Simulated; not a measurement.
# CHClGaNO (SMILES O=C=[N][GaH][Cl]) at PBE0/6-31G(d) (spherical functions)

What is the energy change on altering one bond length of CHClGaNO at PBE0/6-31G* (spherical functions)? 

The calculation is run with an electronic-structure code.

153 further runs of the same task are left out: 153 set aside as unsound or not needed. Runs told in other sessions of the task aren't counted.

**1. Starting point**

The species is CHClGaNO (6 atoms), meant as a singlet with charge 0. As SMILES, `O=C=[N][GaH][Cl]`. The coordinates come from a PBE0-D4/def2-TZVP relaxation. This is one conformer, not always the lowest.

Bond lengths: O1–C2 1.163 Å, C2–N3 1.203 Å, N3–Ga4 1.824 Å, Ga4–Cl5 2.132 Å, Ga4–H6 1.540 Å. Angles: O1–C2–N3 176.4°, C2–N3–Ga4 142.4°, N3–Ga4–Cl5 115.2°, N3–Ga4–H6 121.8°, Cl5–Ga4–H6 123.0°.

**2. The energy at PBE0/6-31G(d) (spherical functions)**

run.yaml reads:

```yaml
crystal:
  periodic: [false, false, false]
  atoms:
    - {symbol: O, position_ang: [-0.700200, -2.626600, -0.696700]}
    - {symbol: C, position_ang: [-0.691800, -1.486000, -0.467600]}
    - {symbol: N, position_ang: [-0.756800, -0.304700, -0.247900]}
    - {symbol: Ga, position_ang: [0.248500, 1.124400, 0.275700]}
    - {symbol: Cl, position_ang: [2.297400, 0.694600, 0.677800]}
    - {symbol: H, position_ang: [-0.354900, 2.534400, 0.412700]}
basis:
  gaussian:
    orbitals: 6-31G_st_-spherical.json
hamiltonian:
  xc: {name: PBE0}
accuracy: high
output:
  orbitals: {seedname: orbitals}
```

The basis set 6-31G* is read from a file made from the Basis Set Exchange's data (not shown).

On the command line:

```
dft run run.yaml --threads 1 --pin off --max-ram 3480MiB --events-out events.jsonl --progress --plain --runs-dir runs
```

The program printed:

```text
Warning: RAYON_NUM_THREADS=1 ignored (pool sized by the plan → 1); use --threads N
Functional definition: PBE0
  name "PBE0"
  parameter a = 0.25
  parameter kappa = 0.804
  parameter beta = 0.06672455060314922
  exchange = (1 - a)*pbe_x(kappa = kappa, mu = beta*pi^2/3) + a*exact_x
  correlation = pbe_c(beta = beta)
1936 factors; integrals over basis functions are off by at most 5.4e-9 eV
mean field evaluation 1: about -69463.3441 eV, gradient 5.4e1 eV
mean field evaluation 2: about -69456.9649 eV, gradient 7.7e1 eV
mean field evaluation 4: about -69468.5648 eV, gradient 3.6e0 eV
mean field evaluation 8: about -69468.7719 eV, gradient 9.0e-1 eV
mean field evaluation 16: about -69468.7735 eV, gradient 9.9e-5 eV
mean field -69468.77353853 eV, -2552.9303399152 hartree, gradient 6.4e-8 eV, S^2 0.000000; 0 other end points of the search recorded, 0 dependent functions left out
reference -69468.77354167 eV, -2552.9303400304 hartree; 35, 35 occupied and 59, 59 virtual orbitals, 1936 factors
Total energy: -69468.77354167 eV, -2552.9303400304 hartree
```

Wall time 9 s (1 thread of Arm Neoverse V2, shared host); peak memory 0.35 GiB.

**3. The distorted shape at the same level**

job.yaml reads:

```yaml
crystal:
  periodic: [false, false, false]
  atoms:
    - symbol: O
      position_ang: [-0.706920, -3.539041, -0.879972]
    - symbol: C
      position_ang: [-0.691800, -1.486000, -0.467600]
    - symbol: "N"
      position_ang: [-0.756800, -0.304700, -0.247900]
    - symbol: Ga
      position_ang: [0.248500, 1.124400, 0.275700]
    - symbol: Cl
      position_ang: [2.297400, 0.694600, 0.677800]
    - symbol: H
      position_ang: [-0.354900, 2.534400, 0.412700]
basis:
  gaussian: {orbitals: 6-31G_st_-spherical.json}
magnetization: {spin_polarized: false}
hamiltonian: {xc: pbe0}
accuracy: high
output: {orbitals: {seedname: orbitals}}
```

The basis set 6-31G* is read from a file made from the Basis Set Exchange's data (not shown).

On the command line:

```
dft run job.yaml --threads 1 --pin off --max-ram 3480MiB --events-out events.jsonl --progress --plain --runs-dir runs
```

The program printed (excerpt; [...] marks lines left out):

```text
Warning: RAYON_NUM_THREADS=1 ignored (pool sized by the plan → 1); use --threads N
[... 7 set-up lines as earlier in the session ...]
1929 factors; integrals over basis functions are off by at most 1.0e-8 eV
mean field evaluation 1: about -69454.2654 eV, gradient 5.7e1 eV
mean field evaluation 2: about -69299.9368 eV, gradient 1.6e2 eV
mean field evaluation 4: about -69447.9898 eV, gradient 7.0e1 eV
mean field evaluation 8: about -69461.2579 eV, gradient 1.9e-1 eV
mean field evaluation 16: about -69461.3828 eV, gradient 2.0e-8 eV
mean field -69461.38278133 eV, -2552.6587345977 hartree, gradient 2.0e-8 eV, S^2 0.000000; 0 other end points of the search recorded, 0 dependent functions left out
reference -69461.38278456 eV, -2552.6587347163 hartree; 35, 35 occupied and 59, 59 virtual orbitals, 1929 factors
Total energy: -69461.38278456 eV, -2552.6587347163 hartree
```

It took 9.9 s on 1 thread of Arm Neoverse V2, shared host; peak memory 0.35 GiB.

**4. Outcome**

At PBE0/6-31G* (spherical functions):

| quantity | value |
| --- | --- |
| first shape: total energy | -2552.93034 Eh |
| first shape: HOMO energy | -8.72 eV |
| first shape: LUMO energy | -1.82 eV |
| first shape: HOMO–LUMO gap | 6.90 eV |
| distorted shape: total energy | -2552.65873 Eh |
| distorted shape: HOMO energy | -7.21 eV |
| distorted shape: LUMO energy | -3.24 eV |
| distorted shape: HOMO–LUMO gap | 3.97 eV |
| energy change with the O1–C2 bond stretched from 1.163 to 2.094 Å | 7.391 eV |

**Reading.** With the O1–C2 bond stretched from 1.163 to 2.094 Å the energy rises by 7.39 eV (170 kcal/mol). The first shape isn't relaxed at this level, so the change isn't measured from a minimum. A restricted reference can't describe the breaking bond well at this length.
